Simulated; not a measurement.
# LiTi: from a guess to a relaxed structure

Aim: relax a trial structure of LiTi and see where it ends.

Method: DFT PBE, scalar-relativistic, plane waves, PAW.

## (1) The starting structure

Symmetry: P4/mmm, No. 123, tetragonal system. Conventional cell: a = 3.088 Å, b = 3.088 Å, c = 14.000 Å, α = 90.00°, β = 90.00°, γ = 90.00°. Li (site symmetry 4/mmm) has 4 Ti at 2.18 Å as nearest neighbours. Around Ti (site symmetry 4/mmm) lie 4 Li at 2.18 Å.

As a file:

```cif
data_structure
_symmetry_space_group_name_H-M 'P 1'
_symmetry_Int_Tables_number 1
_cell_length_a 3.0884
_cell_length_b 3.0884
_cell_length_c 14.0000
_cell_angle_alpha 90.000
_cell_angle_beta 90.000
_cell_angle_gamma 90.000
_cell_volume 133.53
loop_
_atom_site_label
_atom_site_type_symbol
_atom_site_fract_x
_atom_site_fract_y
_atom_site_fract_z
_atom_site_occupancy
Li1 Li 0.00000 0.00000 0.50000 1
Ti1 Ti 0.50000 0.50000 0.50000 1
```

Recipe of the guess: random sheet by layer group and Wyckoff sites. The dimensions are guesses.

It is a sheet, periodic along a and b, with vacuum along c; volumes and pressures of the box carry no meaning, and space groups named for it are those of the box.

## (2) A first look at the guess

The input, input.yaml:

```yaml
crystal:
  lattice:
    - [3.088369, 0.0, 0.0]
    - [0.0, 3.088369, 0.0]
    - [0.0, 0.0, 14.0]
  atoms:
    - { symbol: Li, position: [0.0, 0.0, 0.5] }
    - { symbol: Ti, position: [0.5, 0.5, 0.5] }
  periodic: [true, true, false]
basis:
  ecutwfc: 420
kpoints:
  mp_grid: { grid: [6, 6, 1] }
hamiltonian:
  xc: pbe
scf:
  occupations: { method: gaussian, width: 0.1 }
  lower_state_search: "off"
output:
  forces: true
  stress: true
  eigenvalues: true
```

Command:

```console
$ dft run input.yaml --threads 1 --pin off --max-ram 2048MiB --backend cpu --events-out ev --progress --plain --runs-dir out
```

Output, shortened:

```text
Warning: crystal.periodic: the lattice vector that does not repeat stood 0.000° off the slab's normal, 14.000 Å along it as the deck builds it. The run solves the slab on a vector along the normal, 23.800 Å long, with every atom where it was (on the deck's vector they left 14.00 Å outside [...]
Warning: RAYON_NUM_THREADS=1 ignored (pool sized by the plan → 1); use --threads N
[...]
Pseudopotentials: kind: paw
Pseudopotential: Li, paw, valence charge 3, recommended cutoff 420 eV (normal), Li.paw
Pseudopotential: Ti, paw, valence charge 12, recommended cutoff 420 eV (normal), Ti.paw
Functional definition: PBE
[...]
Crystal: 2 atoms, lattice volume = 227.005 Å³
Basis set: ecut = 420 eV, 4455 PW (Γ), exchange–correlation on 48×48×320 points (8 copies of the dense FFT grid, shifted against one another)
[...]
SCF iter   9: F=-2699.162634 eV  HF=-2699.162634 eV  |F-HF|=2.34e-7  |Δ(HF+E_count)|=   4.65e-7  Δρ=4.13e-6  dr2=3.35e-8  ethr=6.67e-10  ⟨swp⟩=7.2  Hψ=738  notcnv=0
[...]
SCF converged after 9 iterations
Free energy (F): -2699.162634 eV
[...]
E sigma→0 (E₀):  -2699.148562 eV
Entropy (-TS):   -0.028143 eV (-14.072 meV/atom)
Fermi energy:    -4.758502 eV
[...]
--- Forces (eV/Å), atoms counted from 1 ---
  atom   1  Li     0.00000000     0.00000000     0.00000000
  atom   2  Ti     0.00000000    -0.00000000     0.00000000
[...]
--- 2D stress c σ (N/m, compression-positive) ---
        8.988508       0.000000       0.000000
        0.000000       8.988508       0.000000
        0.000000       0.000000       0.000000
  P = ½ c Tr σ = 8.9885 N/m
--- Band table (eV; the first three rows and the last of 10) ---
  k-point 0: bands = ["-61.6257", "-50.9861", "-38.0632", "-37.7790", "-37.7790", "-8.0020", "-5.7648", "-4.9893", "-4.4035", "-3.1091", "-3.1091", "-2.8236"]
[...]
```

Wall time 1.6 s (1 thread of Intel Xeon 6975P-C (Granite Rapids), shared host); peak memory 0.43 GiB.

From the probe: largest force 0.00 eV/Å, gap on this mesh none (metal). A cheap, loose relaxation comes first.

## (3) Rough relaxation on the coarse mesh

Edit input.yaml of step 2 so:

```diff
@@ -22 +22,6 @@
   eigenvalues: true
+relax:
+  adjacent_minimum: "off"
+  f_tol: 0.04
+  max_steps: 70
+  cell: { stress_2d_tol: 0.16 }
```

Command:

```console
$ dft run input.yaml --threads 1 --pin off --max-ram 2048MiB --backend cpu --events-out ev --progress --plain --runs-dir out
```

Output:

```text
Warning: crystal.periodic: the lattice vector that does not repeat stood 0.000° off the slab's normal, 14.000 Å along it as the deck builds it. The run solves the slab on a vector along the normal, 23.800 Å long, with every atom where it was (on the deck's vector they left 14.00 Å outside them, and the widest stretch free of ions among them is 0.00 Å). A fractional position that the run reports is one of the run's cell, which starts as this one, and not of the deck's: it goes into a deck with that cell's vectors. The slab on that cell runs as it stands in a deck that lists each atom with its symbol and moment, types crystal.periodic and leaves out crystal.checkpoint, crystal.saddle_side, crystal.structure_sha256, crystal.space_group, crystal.setting, crystal.reduce_to_primitive, crystal.supercell, crystal.defects and each atom's wyckoff. Where those keys changed the vectors of the plane, lay the indices of each lattice_plane and lattice_line anew on these rows. Along the normal they count this vector already. An outside_sphere can name other atoms there (type this run's as sites). In the order of the run's atom list the slab is: crystal.lattice: [[3.088369, 0.0, 0.0], [0.0, 3.088369, 0.0], [0.0, 0.0, 23.8]]; position: [0.0, 0.0, 0.2941176470588235]; position: [0.5, 0.5, 0.2941176470588235];
Warning: RAYON_NUM_THREADS=1 ignored (pool sized by the plan → 1); use --threads N
crystal.periodic: the lattice vector that does not repeat stood 0.000° off the slab's normal, 14.000 Å along it as the deck builds it. The run solves the slab on a vector along the normal, 23.800 Å long, with every atom where it was (on the deck's vector they left 14.00 Å outside them, and the widest stretch free of ions among them is 0.00 Å). A fractional position that the run reports is one of the run's cell, which starts as this one, and not of the deck's: it goes into a deck with that cell's vectors. The slab on that cell runs as it stands in a deck that lists each atom with its symbol and moment, types crystal.periodic and leaves out crystal.checkpoint, crystal.saddle_side, crystal.structure_sha256, crystal.space_group, crystal.setting, crystal.reduce_to_primitive, crystal.supercell, crystal.defects and each atom's wyckoff. Where those keys changed the vectors of the plane, lay the indices of each lattice_plane and lattice_line anew on these rows. Along the normal they count this vector already. An outside_sphere can name other atoms there (type this run's as sites). In the order of the run's atom list the slab is: crystal.lattice: [[3.088369, 0.0, 0.0], [0.0, 3.088369, 0.0], [0.0, 0.0, 23.8]]; position: [0.0, 0.0, 0.2941176470588235]; position: [0.5, 0.5, 0.2941176470588235];
Engine: dft, x86_64-unknown-linux-gnu
Pseudopotentials: kind: paw
Pseudopotential: Li, paw, valence charge 3, recommended cutoff 420 eV (normal), Li.paw
Pseudopotential: Ti, paw, valence charge 12, recommended cutoff 420 eV (normal), Ti.paw
Functional definition: PBE
  parameter kappa = 0.804
  parameter beta = 0.06672455060314922
  exchange = pbe_x(kappa = kappa, mu = beta*pi^2/3)
  correlation = pbe_c(beta = beta)
Crystal: 2 atoms, lattice volume = 227.005 Å³
Basis set: ecut = 420 eV, 4455 PW (Γ), exchange–correlation on 48×48×320 points (8 copies of the dense FFT grid, shifted against one another)
Bands: 12, of which v1, the nominal top of the filled ones, is band 8 counted from 1 (7 counted from 0)
Symmetry: 16 space group operations
Space group: P4/mmm (ITA 123), of the structure as read, at distance tolerance 6.1e-5 Å
k-points: 10 of 36
Non-local potential: Li, projectors of the file, l = 0: 3, l = 1: 2, l = 2: 1
Non-local potential: Ti, projectors of the file, l = 0: 3, l = 1: 2, l = 2: 3, l = 3: 1
PAW form: soft (Blöchl's): semilocal exchange-correlation on the pseudo side does not see the compensation charge
PAW one-centre angular grid: Li, 110 points (default); XC on 64 Gauss nodes
PAW one-centre angular grid: Ti, 590 points (default); XC on 64 Gauss nodes
Initial density: superposition of atomic densities (neutral atoms: chi_scale 0, normalization atom), corrected by the library's trained network
Initial wavefunctions: pseudopotential atomic-orbital guess
Functional: x = pbe(κ = 0.804, μ = 0.2195149727645171), c = pbe(β = 0.06672455060314922)
SCF iter   1: F=—  HF=-2699.211563 eV  |F-HF|=—  |Δ(HF+E_count)|=         —  Δρ=7.21e-3  dr2=1.78e-1  ethr=1.77e-3  ⟨swp⟩=8.8  Hψ=948  notcnv=0
preconditioner: auto → LDOS  [metal: Δε(μ)=0.060 eV  Ē_g=2.377 eV  σ=0.100 eV  W_gap=0.32  n_scr=12 (ndim 8)  ℏωp=5.5 eV  f_vac=0.777  D(μ)=5.77/eV (n_scr^D=36)  β→1.0]
SCF iter   2: F=—  HF=-2699.156858 eV  |F-HF|=—  |Δ(HF+E_count)|=   5.47e-2  Δρ=5.36e-3  dr2=5.34e-2  ethr=1.18e-3  ⟨swp⟩=2.5  Hψ=269  notcnv=0
SCF iter   3: F=—  HF=-2699.164713 eV  |F-HF|=—  |Δ(HF+E_count)|=   7.85e-3  Δρ=3.24e-3  dr2=3.02e-2  ethr=3.56e-4  ⟨swp⟩=2.2  Hψ=179  notcnv=0
SCF iter   4: F=—  HF=-2699.162862 eV  |F-HF|=—  |Δ(HF+E_count)|=   1.85e-3  Δρ=1.82e-3  dr2=7.24e-3  ethr=2.01e-4  ⟨swp⟩=2.4  Hψ=189  notcnv=0
SCF iter   5: F=—  HF=-2699.162105 eV  |F-HF|=—  |Δ(HF+E_count)|=   7.56e-4  Δρ=6.24e-4  dr2=1.07e-3  ethr=4.83e-5  ⟨swp⟩=3.1  Hψ=182  notcnv=0
SCF iter   6: F=—  HF=-2699.162449 eV  |F-HF|=—  |Δ(HF+E_count)|=   3.44e-4  Δρ=2.44e-4  dr2=7.13e-5  ethr=7.16e-6  ⟨swp⟩=2.4  Hψ=161  notcnv=0
SCF iter   7: F=—  HF=-2699.162621 eV  |F-HF|=—  |Δ(HF+E_count)|=   1.72e-4  Δρ=7.29e-5  dr2=6.92e-6  ethr=4.75e-7  ⟨swp⟩=3.5  Hψ=220  notcnv=0
SCF iter   8: F=—  HF=-2699.162633 eV  |F-HF|=—  |Δ(HF+E_count)|=   1.23e-5  Δρ=2.35e-5  dr2=1.22e-6  ethr=4.62e-8  ⟨swp⟩=3.7  Hψ=249  notcnv=0
SCF iter   9: F=-2699.162634 eV  HF=-2699.162634 eV  |F-HF|=2.33e-7  |Δ(HF+E_count)|=   4.72e-7  Δρ=3.96e-6  dr2=3.01e-8  ethr=6.67e-10  ⟨swp⟩=7.1  Hψ=732  notcnv=0
SCF 1 converged in 9 iterations: F = -2699.162634 eV  dr2 = 3.01e-8
relax step   1: F+E_penalty+E_count = -2699.16263383 eV  Δ(F+E_penalty+E_count) = +0.000e0 eV  max|allowed force component| = 1.272e-29 eV/Å  Δτ_max = 0.0000 Å  P = +8.988 N/m  Ω = 227.005 Å³  fix = [c, alpha, beta]  reactions: c +0.000 N/m  (9 SCF iters, dr2 threshold 1.00e-7 eV, accepted)
Crystal: 2 atoms, lattice volume = 246.146 Å³
Basis set: ecut = 420 eV, 4823 PW (Γ), exchange–correlation on 48×48×320 points (8 copies of the dense FFT grid, shifted against one another)
Initial density: handed on by an earlier stage of this run
Initial wavefunctions: those handed on with the density
iter 1 solved again at ethr=5.43e-4 eV; its pass at ethr=3.10e-3 eV (dr2=8.14e-2 eV) is discarded
SCF iter   1: F=—  HF=-2699.547332 eV  |F-HF|=—  |Δ(HF+E_count)|=         —  Δρ=4.06e-3  dr2=8.18e-2  ethr=5.43e-4  ⟨swp⟩=2.0  Hψ=975  notcnv=0
preconditioner: auto → LDOS  [metal: Δε(μ)=0.019 eV  Ē_g=2.239 eV  σ=0.100 eV  W_gap=0.11  n_scr=12 (ndim 8)  ℏωp=5.3 eV  f_vac=0.773  D(μ)=7.28/eV (n_scr^D=52)  β→1.0]
SCF iter   2: F=—  HF=-2699.528032 eV  |F-HF|=—  |Δ(HF+E_count)|=   1.93e-2  Δρ=1.64e-3  dr2=1.45e-2  ethr=5.43e-4  ⟨swp⟩=2.2  Hψ=172  notcnv=0
SCF iter   3: F=—  HF=-2699.530786 eV  |F-HF|=—  |Δ(HF+E_count)|=   2.75e-3  Δρ=1.02e-3  dr2=3.00e-3  ethr=9.68e-5  ⟨swp⟩=2.2  Hψ=180  notcnv=0
SCF iter   4: F=—  HF=-2699.530691 eV  |F-HF|=—  |Δ(HF+E_count)|=   9.49e-5  Δρ=4.44e-4  dr2=3.35e-4  ethr=2.00e-5  ⟨swp⟩=2.3  Hψ=181  notcnv=0
SCF iter   5: F=—  HF=-2699.530718 eV  |F-HF|=—  |Δ(HF+E_count)|=   2.73e-5  Δρ=1.51e-4  dr2=6.29e-5  ethr=2.23e-6  ⟨swp⟩=2.7  Hψ=166  notcnv=0
SCF iter   6: F=—  HF=-2699.530797 eV  |F-HF|=—  |Δ(HF+E_count)|=   7.85e-5  Δρ=9.29e-5  dr2=2.72e-5  ethr=4.19e-7  ⟨swp⟩=2.2  Hψ=173  notcnv=0
SCF iter   7: F=—  HF=-2699.530794 eV  |F-HF|=—  |Δ(HF+E_count)|=   2.21e-6  Δρ=4.24e-5  dr2=5.31e-6  ethr=1.81e-7  ⟨swp⟩=2.0  Hψ=137  notcnv=0
SCF iter   8: F=—  HF=-2699.530797 eV  |F-HF|=—  |Δ(HF+E_count)|=   2.30e-6  Δρ=3.49e-5  dr2=3.95e-6  ethr=3.54e-8  ⟨swp⟩=2.2  Hψ=157  notcnv=0
SCF iter   9: F=-2699.530797 eV  HF=-2699.530796 eV  |F-HF|=1.89e-7  |Δ(HF+E_count)|=   3.27e-7  Δρ=8.04e-6  dr2=1.39e-7  ethr=1.33e-9  ⟨swp⟩=7.1  Hψ=707  notcnv=0
SCF 2 converged in 9 iterations: F = -2699.530797 eV  dr2 = 1.39e-7
relax step   2: F+E_penalty+E_count = -2699.53079660 eV  Δ(F+E_penalty+E_count) = -3.682e-1 eV  max|allowed force component| = 6.409e-30 eV/Å  Δτ_max = 0.0000 Å  P = +5.903 N/m  Ω = 246.146 Å³  energy of the carried Pulay correction = -1.890e-4 eV  fix = [c, alpha, beta]  reactions: c +0.000 N/m  (9 SCF iters, dr2 threshold 2.00e-7 eV, accepted)
Crystal: 2 atoms, lattice volume = 269.732 Å³
Basis set: ecut = 420 eV, 5295 PW (Γ), exchange–correlation on 48×48×320 points (8 copies of the dense FFT grid, shifted against one another)
iter 1 solved again at ethr=2.75e-4 eV; its pass at ethr=3.10e-3 eV (dr2=4.13e-2 eV) is discarded
SCF iter   1: F=—  HF=-2699.814038 eV  |F-HF|=—  |Δ(HF+E_count)|=         —  Δρ=2.49e-3  dr2=4.15e-2  ethr=2.75e-4  ⟨swp⟩=2.0  Hψ=1024  notcnv=0
preconditioner: auto → LDOS  [metal: Δε(μ)=0.036 eV  Ē_g=1.989 eV  σ=0.100 eV  W_gap=0.20  n_scr=12 (ndim 8)  ℏωp=5.1 eV  f_vac=0.772  D(μ)=8.88/eV (n_scr^D=62)  β→1.0]
SCF iter   2: F=—  HF=-2699.804447 eV  |F-HF|=—  |Δ(HF+E_count)|=   9.59e-3  Δρ=1.46e-3  dr2=5.86e-3  ethr=2.75e-4  ⟨swp⟩=2.0  Hψ=159  notcnv=0
SCF iter   3: F=—  HF=-2699.807159 eV  |F-HF|=—  |Δ(HF+E_count)|=   2.71e-3  Δρ=1.22e-3  dr2=4.00e-3  ethr=3.90e-5  ⟨swp⟩=2.7  Hψ=194  notcnv=0
SCF iter   4: F=—  HF=-2699.806424 eV  |F-HF|=—  |Δ(HF+E_count)|=   7.35e-4  Δρ=2.92e-4  dr2=1.77e-4  ethr=2.67e-5  ⟨swp⟩=1.5  Hψ=133  notcnv=0
SCF iter   5: F=—  HF=-2699.806598 eV  |F-HF|=—  |Δ(HF+E_count)|=   1.74e-4  Δρ=1.11e-4  dr2=4.56e-5  ethr=1.18e-6  ⟨swp⟩=2.4  Hψ=167  notcnv=0
SCF iter   6: F=—  HF=-2699.806607 eV  |F-HF|=—  |Δ(HF+E_count)|=   8.39e-6  Δρ=5.82e-5  dr2=1.30e-5  ethr=3.04e-7  ⟨swp⟩=2.0  Hψ=148  notcnv=0
SCF iter   7: F=—  HF=-2699.806605 eV  |F-HF|=—  |Δ(HF+E_count)|=   1.57e-6  Δρ=2.16e-5  dr2=1.81e-6  ethr=8.67e-8  ⟨swp⟩=2.3  Hψ=150  notcnv=0
SCF iter   8: F=—  HF=-2699.806606 eV  |F-HF|=—  |Δ(HF+E_count)|=   5.07e-7  Δρ=1.71e-5  dr2=9.69e-7  ethr=1.20e-8  ⟨swp⟩=3.0  Hψ=207  notcnv=0
SCF iter   9: F=-2699.806606 eV  HF=-2699.806606 eV  |F-HF|=4.89e-9  |Δ(HF+E_count)|=   9.69e-8  Δρ=5.60e-6  dr2=8.54e-8  ethr=1.33e-9  ⟨swp⟩=6.4  Hψ=664  notcnv=0
SCF 3 converged in 9 iterations: F = -2699.806606 eV  dr2 = 8.54e-8
relax step   3: F+E_penalty+E_count = -2699.80660568 eV  Δ(F+E_penalty+E_count) = -2.758e-1 eV  max|allowed force component| = 4.960e-24 eV/Å  Δτ_max = 0.0000 Å  P = +3.136 N/m  Ω = 269.732 Å³  energy of the carried Pulay correction = -4.021e-4 eV  fix = [c, alpha, beta]  reactions: c +0.000 N/m  (9 SCF iters, dr2 threshold 2.00e-7 eV, accepted)
[... 14 lines left out ...]
relax step   4: F+E_penalty+E_count = -2699.93313077 eV  Δ(F+E_penalty+E_count) = -1.265e-1 eV  max|allowed force component| = 2.465e-32 eV/Å  Δτ_max = 0.0000 Å  P = +0.874 N/m  Ω = 294.398 Å³  energy of the carried Pulay correction = -6.045e-4 eV  fix = [c, alpha, beta]  reactions: c +0.000 N/m  (9 SCF iters, dr2 threshold 2.00e-7 eV, accepted)
[... 13 lines left out ...]
relax step   5: F+E_penalty+E_count = -2699.94570202 eV  Δ(F+E_penalty+E_count) = -1.257e-2 eV  max|allowed force component| = 1.602e-30 eV/Å  Δτ_max = 0.0000 Å  P = +0.032 N/m  Ω = 305.172 Å³  energy of the carried Pulay correction = -6.871e-4 eV  fix = [c, alpha, beta]  reactions: c +0.000 N/m  (8 SCF iters, dr2 threshold 2.00e-7 eV, accepted)
[... 15 lines left out ...]
relax step   6: F+E_penalty+E_count = -2699.97660845 eV  Δ(F+E_penalty+E_count) = -3.091e-2 eV  max|allowed force component| = 1.602e-30 eV/Å  Δτ_max = 0.0000 Å  P = +0.625 N/m  Ω = 305.172 Å³  fix = [c, alpha, beta]  reactions: c +0.000 N/m  stress off target by 6.25e-1 N/m on what of the cell is left free  SCF on the basis re-selected at this cell (its energy is not comparable with the rows above)  (11 SCF iters)
[... 14 lines left out ...]
relax step   7: F+E_penalty+E_count = -2699.98541890 eV  Δ(F+E_penalty+E_count) = -8.810e-3 eV  max|allowed force component| = 1.578e-30 eV/Å  Δτ_max = 0.0000 Å  P = +0.235 N/m  Ω = 313.119 Å³  energy of the carried Pulay correction = -4.896e-5 eV  fix = [c, alpha, beta]  reactions: c +0.000 N/m  (8 SCF iters, dr2 threshold 2.00e-7 eV, accepted)
[... 13 lines left out ...]
relax step   8: F+E_penalty+E_count = -2699.98699160 eV  Δ(F+E_penalty+E_count) = -1.573e-3 eV  max|allowed force component| = 6.311e-30 eV/Å  Δτ_max = 0.0000 Å  P = +0.019 N/m  Ω = 318.051 Å³  energy of the carried Pulay correction = -9.270e-5 eV  fix = [c, alpha, beta]  reactions: c +0.000 N/m  (8 SCF iters, dr2 threshold 1.38e-7 eV, accepted)
Basis set: ecut = 420 eV, 6223 PW (Γ), exchange–correlation on 50×50×320 points (8 copies of the dense FFT grid, shifted against one another)
iter 1 solved again at ethr=8.29e-6 eV; its pass at ethr=3.10e-3 eV (dr2=1.24e-3 eV) is discarded
SCF iter   1: F=—  HF=-2699.985165 eV  |F-HF|=—  |Δ(HF+E_count)|=         —  Δρ=7.56e-5  dr2=6.43e-7  ethr=8.29e-6  ⟨swp⟩=3.8  Hψ=1265  notcnv=0
eigensolver tolerance schedule: the retry pair's looser diagonalisation over-reported the residual by 1931.02 of it (diagonalisation noise at an unbounded share of the residual, at the tolerance the schedule requests for it); recorded, not acted on — ethr = c·dr2/N_el stays at c = 1.0e-1
preconditioner: auto → LDOS  [metal: Δε(μ)=0.025 eV  Ē_g=1.651 eV  σ=0.100 eV  W_gap=0.14  n_scr=12 (ndim 8)  ℏωp=4.7 eV  f_vac=0.767  D(μ)=10.04/eV (n_scr^D=70)  β→1.0]
SCF iter   2: F=—  HF=-2699.987050 eV  |F-HF|=—  |Δ(HF+E_count)|=   1.89e-3  Δρ=7.73e-6  dr2=1.83e-7  ethr=4.29e-9  ⟨swp⟩=4.1  Hψ=280  notcnv=0
SCF iter   3: F=—  HF=-2699.987044 eV  |F-HF|=—  |Δ(HF+E_count)|=   5.56e-6  Δρ=3.54e-6  dr2=6.05e-8  ethr=1.22e-9  ⟨swp⟩=2.8  Hψ=207  notcnv=0
SCF iter   4: F=—  HF=-2699.987048 eV  |F-HF|=—  |Δ(HF+E_count)|=   4.13e-6  Δρ=2.26e-6  dr2=1.89e-8  ethr=4.03e-10  ⟨swp⟩=1.9  Hψ=138  notcnv=0
SCF iter   5: F=—  HF=-2699.987050 eV  |F-HF|=—  |Δ(HF+E_count)|=   1.41e-6  Δρ=1.25e-6  dr2=2.95e-9  ethr=1.26e-10  ⟨swp⟩=2.2  Hψ=156  notcnv=0
SCF iter   6: F=-2699.987050 eV  HF=-2699.987050 eV  |F-HF|=1.41e-9  |Δ(HF+E_count)|=   1.77e-8  Δρ=1.67e-7  dr2=1.02e-10  ethr=1.37e-12  ⟨swp⟩=6.1  Hψ=722  notcnv=0
SCF 9 converged in 6 iterations: F = -2699.987050 eV  dr2 = 1.02e-10
relax step   9: F+E_penalty+E_count = -2699.98704969 eV  Δ(F+E_penalty+E_count) = -5.809e-5 eV  max|allowed force component| = 7.741e-30 eV/Å  Δτ_max = 0.0000 Å  P = +0.017 N/m  Ω = 318.051 Å³  fix = [c, alpha, beta]  reactions: c +0.000 N/m  stress off target by 1.72e-2 N/m on what of the cell is left free  SCF on the basis re-selected at this cell (its energy is not comparable with the rows above)  (6 SCF iters)
basis re-selected at this cell: Δ(F+E_penalty+E_count) = -5.809e-5 eV, ΔP = -0.002 N/m vs the last step (what re-selecting the basis moved, of the pressure what is left beyond the Pulay correction that the steps carried, after the strain that the cell walked since its last selection, with what the two solves' SCF thresholds leave and, on support functions, any second-order correction that the steps lacked; it is no measure of the basis error at this ecutwfc). The dense FFT grid was sized anew with the basis: this SCF ran on 25×25×160 points, the steps before it on 24×24×160, so part of this shift can come from that change (see relax.cell in the input reference). This SCF's stress stands 1.72e-2 N/m from its target on what of the cell is left free (relax.cell.stress_2d_tol is 1.60e-1 N/m) and its largest allowed force component is 7.74e-30 eV/Å (relax.f_tol is 4.00e-2 eV/Å): within both
SCF converged after 6 iterations
Free energy (F): -2699.987050 eV
Harris-Foulkes:  -2699.987050 eV  (|F-HF|=1.41e-9)
Internal energy: -2699.936867 eV  (E = F + TS)
E sigma→0 (E₀):  -2699.961958 eV
Entropy (-TS):   -0.050183 eV (-25.091 meV/atom)
Fermi energy:    -4.094590 eV
--- Per-component energies (eV) ---
  E_band       = -473.696119
  E_kinetic    = 290.519140
  E_local      = -9418.280717  (includes V_loc(G=0)·N_el)
  E_nonlocal   = -21.116405
  E_hartree    = 4495.112551
  E_xc         = -103.970797
  E_vxc        = -130.033358  (∫ρ·V_xc dr)
  E_paw        = -1069.727223  (= ΣΔE_a)
  E_vpaw       = -185.009706  (= ΣTr[D̂ρ^β])
  E_aug_tail   = 0.000150  (compensation charges beyond the density's cutoff)
  E_ewald      = 3127.526434
  E_smearing   = -0.050183  (= −TS)
  E_closure    = 0.000000  (closes the sum)
  Σ components = -2699.987050   (vs F -2699.987050, Δ=0.00e0)
--- Forces (eV/Å), atoms counted from 1 ---
  atom   1  Li     0.00000000     0.00000000     0.00000000
  atom   2  Ti     0.00000000     0.00000000     0.00000000
  max |Σ_I F_I| component: 1.61e-29 eV/Å
--- 2D stress c σ (N/m, compression-positive) ---
        0.017222       0.000000       0.000000
        0.000000       0.017222       0.000000
        0.000000       0.000000       0.000000
  P = ½ c Tr σ = 0.0172 N/m
--- Band table (eV; the first three rows and the last of 10) ---
  k-point 0: bands = ["-61.4813", "-49.9598", "-38.0655", "-37.5762", "-37.5762", "-7.1851", "-4.3819", "-3.9104", "-3.8277", "-3.2384", "-3.2384", "-2.8712"]
  k-point 1: bands = ["-61.4808", "-49.9600", "-38.0648", "-37.5837", "-37.5754", "-6.9117", "-4.3421", "-4.1152", "-3.7503", "-3.2164", "-3.1499", "-2.8315"]
  k-point 2: bands = ["-61.4797", "-49.9603", "-38.0634", "-37.5989", "-37.5738", "-6.2615", "-4.3723", "-4.1966", "-3.5932", "-3.5630", "-3.1720", "-1.8956"]
  k-point 9: bands = ["-61.4772", "-49.9589", "-38.0601", "-37.6072", "-37.6072", "-4.4342", "-3.9434", "-3.9434", "-3.3015", "-3.1193", "-3.1193", "-2.3312"]
--- Relaxed structure (7 steps of the walk, 7 accepted, 2 SCFs on fresh bases) ---
  F+E_penalty+E_count = -2699.98704969 eV   max|allowed force component| = 7.741e-30 eV/Å   (the final SCF, on the basis selected at the relaxed cell)
  cell:  # Å, volume = 318.0505 Å³
    - [3.655607678650903, 3.120143294873982e-33, 0.0]
    - [3.120143294873982e-33, 3.655607678650903, 0.0]
    - [0.0, 0.0, 23.8]
  atoms:
    - { symbol: Li, position: [-1.338116509414027e-40, -1.5590186473728007e-35, 0.2941176470588235] }
    - { symbol: Ti, position: [0.5, 0.5, 0.2941176470588235] }
```

Wall time 17 s (1 thread of Intel Xeon 6975P-C (Granite Rapids), shared host); peak memory 0.49 GiB.

Step by step:

```tsv
step	energy from step 1 (eV/cell)	largest force component (eV/Å)	area (Å²)
1	0.0000	0.0000	9.538
2	-0.3682	0.0000	10.342
3	-0.6440	0.0000	11.333
4	-0.7705	0.0000	12.370
5	-0.7831	0.0000	12.822
6	-0.8140	0.0000	12.822
7	-0.8228	0.0000	13.156
8	-0.8244	0.0000	13.363
9	-0.8244	0.0000	13.363
```

Step 1 is the start. The plane-wave basis is chosen anew at steps 6, 9, where the geometry repeats and the energy can jump. The program itself set the box along c to 23.8 Å, to cut off the images.

```tsv
	before	after
a (Å)	3.088	3.656
b (Å)	3.088	3.656
γ (°)	90.0	90.0
area (Å²/atom)	4.77	6.68
thickness between outermost nuclei (Å)	0.00	0.00
shortest distance (Å)	2.184	2.585
layer group	p4/mmm (No. 61)	p4/mmm (No. 61)
```

[end of part 1 of 2]
